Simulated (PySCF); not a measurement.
# C₆H₁₁NO: a tour of settings, part 2 of 2

PySCF 2.14.0. Atoms count from 0. The steps go on from the part before.

## Step 5: Shielding tensors: OPBE/pcSseg-1

Job settings and geometry (Å):

```
{"job": {"kind": "nmr", "xc": "OPBE", "basis": "pcSseg-1", "pop": true, "scf": {"guess": "sap"}}, "charge": 0, "multiplicity": 1}
C      2.563847     0.827721    -0.313221
C      1.150854     0.767712     0.252119
C      0.515748    -0.618131     0.055073
C      1.240467    -1.615661     0.804577
N      1.814029    -2.395160     1.413174
C     -0.957593    -0.629254     0.486257
O     -1.675746     0.215705    -0.379324
C     -3.041686     0.289639    -0.065959
H      2.984286     1.820210    -0.170837
H      2.561179     0.606875    -1.378771
H      3.206299     0.105160     0.186482
H      1.169624     1.004489     1.318772
H      0.511942     1.496018    -0.249502
H      0.559340    -0.884234    -1.007794
H     -1.357300    -1.655537     0.437360
H     -1.048462    -0.279801     1.527425
H     -3.488941     0.968967    -0.788183
H     -3.520878    -0.694125    -0.141616
H     -3.196813     0.678656     0.947849
```

With the program's defaults for keys left out, this is: GIAO OPBE/pcSseg-1 NMR shielding, non-relativistic, gas phase.

The program printed:

```text
final grid: 148544 points
cycle   1  E = -290.5227327902  dE =  6.556e+01  |g| = 1.312e+01  |ddm| = 7.271e+01
cycle   2  E = -266.8004741078  dE =  2.372e+01  |g| = 1.748e+01  |ddm| = 7.317e+01
cycle   3  E = -329.5472477413  dE = -6.275e+01  |g| = 7.923e+00  |ddm| = 1.542e+01
cycle   4  E = -314.9374595042  dE =  1.461e+01  |g| = 9.964e+00  |ddm| = 1.837e+01
cycle   5  E = -363.5786195800  dE = -4.864e+01  |g| = 2.205e+00  |ddm| = 1.659e+01
cycle   6  E = -363.9580385952  dE = -3.794e-01  |g| = 2.079e+00  |ddm| = 4.342e+00
cycle   7  E = -364.9284735185  dE = -9.704e-01  |g| = 5.413e-01  |ddm| = 2.050e+00
cycle   8  E = -364.8460365696  dE =  8.244e-02  |g| = 8.028e-01  |ddm| = 9.790e-01
cycle   9  E = -364.9921848911  dE = -1.461e-01  |g| = 6.917e-02  |ddm| = 5.975e-01
cycle  10  E = -364.9929693555  dE = -7.845e-04  |g| = 3.492e-02  |ddm| = 8.467e-02
cycle  11  E = -364.9932059084  dE = -2.366e-04  |g| = 9.811e-03  |ddm| = 3.012e-02
cycle  12  E = -364.9932232364  dE = -1.733e-05  |g| = 3.252e-03  |ddm| = 9.928e-03
cycle  13  E = -364.9932254981  dE = -2.262e-06  |g| = 7.540e-04  |ddm| = 3.287e-03
cycle  14  E = -364.9932256313  dE = -1.332e-07  |g| = 9.686e-05  |ddm| = 6.883e-04
cycle  15  E = -364.9932256334  dE = -2.120e-09  |g| = 3.140e-05  |ddm| = 1.485e-04
cycle  16  E = -364.9932256337  dE = -2.433e-10  |g| = 8.282e-06  |ddm| = 4.249e-05
converged SCF energy = -364.9932256337

GIAO shielding tensors (ppm)
atom      isotropic    diamagn.    paramagn.     s11        s22        s33       span
  0 C      172.438     246.305     -73.867    160.774    168.397    188.142     27.368
  1 C      159.017     247.945     -88.928    142.756    162.635    171.660     28.904
  2 C      152.699     248.533     -95.834    139.410    155.260    163.427     24.017
  3 C       70.175     261.591    -191.416    -43.428    -36.950    290.902    334.330
  4 N      -18.321     340.602    -358.923   -182.635   -169.765    297.436    480.071
  5 C      110.887     245.538    -134.651     82.953     95.567    154.143     71.190
  6 O      298.218     399.266    -101.048    268.447    298.720    327.487     59.041
  7 C      127.088     242.780    -115.692     95.525    100.658    185.081     89.556
  8 H       30.448      27.618       2.829     25.836     27.639     37.868     12.032
  9 H       30.881      29.294       1.587     26.760     28.779     37.105     10.345
 10 H       30.101      28.675       1.425     25.536     29.543     35.223      9.687
 11 H       30.363      31.872      -1.509     26.093     29.871     35.124      9.031
 12 H       29.508      32.422      -2.914     23.271     30.899     34.355     11.084
 13 H       29.208      32.064      -2.855     26.556     28.131     32.938      6.381
 14 H       27.854      30.982      -3.129     23.922     28.442     31.197      7.275
 15 H       28.310      31.852      -3.542     25.083     28.720     31.127      6.044
 16 H       27.714      28.167      -0.453     23.760     25.109     34.273     10.513
 17 H       28.200      27.598       0.602     24.424     25.699     34.476     10.051
 18 H       28.284      28.287      -0.003     24.427     25.998     34.428     10.001
```

Run time: 48 s. Hardware: 1 thread of Arm Neoverse V1, shared host; peak memory 0.72 GiB.

In short: δ C3 117.3, C5 76.6, C7 60.4, C2 34.8, H14 3.82, H16 3.61 ppm (means over like atoms).

## Step 6: NMR shieldings: PBE0/6-31G*

Same as in step 5 but for these lines:

```diff
@@ -1,2 +1,2 @@
-{"job": {"kind": "nmr", "xc": "OPBE", "basis": "pcSseg-1", "pop": true, "scf": {"guess": "sap"}}, "charge": 0, "multiplicity": 1}
+{"job": {"kind": "nmr", "xc": "PBE0", "basis": "6-31G*", "pop": false}, "charge": 0, "multiplicity": 1}
 C      2.563847     0.827721    -0.313221
```

Level: GIAO PBE0/6-31G* NMR shielding, non-relativistic, gas phase.

The program printed:

```text
coarse grid: 15488 points
cycle   1  E = -364.7411603828  dE =  9.090e-01  |g| = 6.583e-01  |ddm| = 3.983e+00
cycle   2  E = -364.5730395815  dE =  1.681e-01  |g| = 1.122e+00  |ddm| = 1.713e+00
cycle   3  E = -364.8283668908  dE = -2.553e-01  |g| = 2.012e-01  |ddm| = 1.126e+00
cycle   4  E = -364.8366461746  dE = -8.279e-03  |g| = 7.205e-02  |ddm| = 2.108e-01
cycle   5  E = -364.8376714414  dE = -1.025e-03  |g| = 1.834e-02  |ddm| = 7.201e-02
cycle   6  E = -364.8377442328  dE = -7.279e-05  |g| = 3.553e-03  |ddm| = 1.852e-02
cycle   7  E = -364.8377470101  dE = -2.777e-06  |g| = 7.694e-04  |ddm| = 3.506e-03
final grid: 148544 points
cycle   8  E = -364.7684188600  dE = -3.733e-05  |g| = 1.082e-02  |ddm| = 2.967e-02
cycle   9  E = -364.7684074611  dE =  1.140e-05  |g| = 1.348e-02  |ddm| = 2.028e-02
cycle  10  E = -364.7684458681  dE = -3.841e-05  |g| = 1.815e-03  |ddm| = 1.128e-02
cycle  11  E = -364.7684465118  dE = -6.437e-07  |g| = 4.659e-04  |ddm| = 1.869e-03
cycle  12  E = -364.7684465523  dE = -4.049e-08  |g| = 1.869e-04  |ddm| = 4.662e-04
cycle  13  E = -364.7684465596  dE = -7.248e-09  |g| = 4.199e-05  |ddm| = 1.954e-04
cycle  14  E = -364.7684465600  dE = -4.286e-10  |g| = 8.223e-06  |ddm| = 5.033e-05
converged SCF energy = -364.7684465600

GIAO shielding tensors (ppm)
atom      isotropic    diamagn.    paramagn.     s11        s22        s33       span
  0 C      182.292     246.302     -64.009    171.492    179.225    196.160     24.668
  1 C      170.342     245.179     -74.837    155.845    173.348    181.832     25.987
  2 C      163.265     246.410     -83.145    149.870    165.756    174.169     24.298
  3 C       86.840     258.109    -171.269    -19.067    -12.807    292.395    311.462
  4 N        5.631     343.119    -337.488   -147.570   -136.141    300.603    448.174
  5 C      123.769     243.409    -119.640     97.838    108.708    164.761     66.923
  6 O      316.043     393.015     -76.971    290.418    320.825    336.886     46.468
  7 C      138.599     242.824    -104.225    109.340    114.486    191.970     82.630
  8 H       31.204      28.637       2.567     26.577     28.658     38.375     11.798
  9 H       31.582      29.297       2.285     27.413     29.743     37.589     10.176
 10 H       30.800      29.033       1.767     26.212     30.411     35.777      9.566
 11 H       30.933      31.261      -0.328     26.557     30.592     35.649      9.092
 12 H       30.146      30.857      -0.711     23.914     31.762     34.762     10.848
 13 H       29.874      30.504      -0.630     27.319     28.837     33.466      6.147
 14 H       28.614      30.264      -1.651     24.401     29.636     31.804      7.403
 15 H       28.974      30.930      -1.956     25.626     29.639     31.657      6.032
 16 H       28.564      28.552       0.012     24.495     26.249     34.948     10.453
 17 H       29.036      28.102       0.934     25.324     26.712     35.073      9.749
 18 H       29.094      28.375       0.719     25.307     26.978     34.997      9.690
```

Wall time 15 s (1 thread of Arm Neoverse V1, shared host); peak memory 0.72 GiB.

In short: δ C3 109.5, C5 72.6, C7 57.8, C2 33.1, H14 3.80, H16 3.51 ppm (means over like atoms).

## Step 7: Side by side: NMR shifts

Shifts (ppm) of some atoms, chosen among heavy atoms and hydrogens apart, with basis size and wall time:

```
          run     C3    C5    C7   H13   H11     N4    O6  functions  time
PBE0/pcSseg-1  124.8  78.3  61.3  2.34  1.23  301.9  25.9        191  27 s
OPBE/pcSseg-1  117.3  76.6  60.4  2.46  1.31  284.6  35.4        191  48 s
  PBE0/6-31G*  109.5  72.6  57.8  2.54  1.48  255.8   9.9        134  15 s
```

## Step 8: What came out

The summary covers parts 1 to 2.

| quantity | value |
| --- | --- |
| 13C shifts against TMS (PBE0/pcSseg-1) | 124.8, 78.3, 61.3, 35.1, 28.5, 14.8 ppm |
| 1H shifts against TMS (PBE0/pcSseg-1, means over atoms taken as alike) | 3.74, 3.59, 3.27, 2.34, 2.13, 1.23, 1.21 ppm |
| 15N shifts against NH3 (PBE0/pcSseg-1) | 301.9 ppm |
| 17O shifts against H2O (PBE0/pcSseg-1) | 25.9 ppm |
| lowest singlet (PBE0/def2-SVPD) | 7.22 eV (172 nm), f = 0.023 |
| lowest triplet | 6.46 eV |
| range of the shift of N4 | 255.8 to 301.9 ppm |
| property runs in this session | 5, of which 0 failed and 1 gave unsound results |

What this shows: Single values in the summary come from the first sound run of each kind (PBE0/pcSseg-1; PBE0/def2-SVPD), which need not be the best level. C3 (nitrile carbon) lies farthest downfield among carbon, at 124.8 ppm; C≡N carbons fall here, among the sp2 signals but without a proton. At PBE0/pcSseg-1: Shielding is most anisotropic at N4 (span 501 ppm, paramagnetic term -375 ppm). The first singlet state (HOMO→LUMO 0.83, HOMO→LUMO+1 0.10) lies at 7.22 eV and is weak. The lowest triplet lies 0.75 eV below the lowest singlet (triplets in Tamm-Dancoff, singlets in full TDDFT). Across the 3 runs the shift of N4 moves most, between 255.8 (PBE0/6-31G*) and 301.9 ppm (PBE0/pcSseg-1).
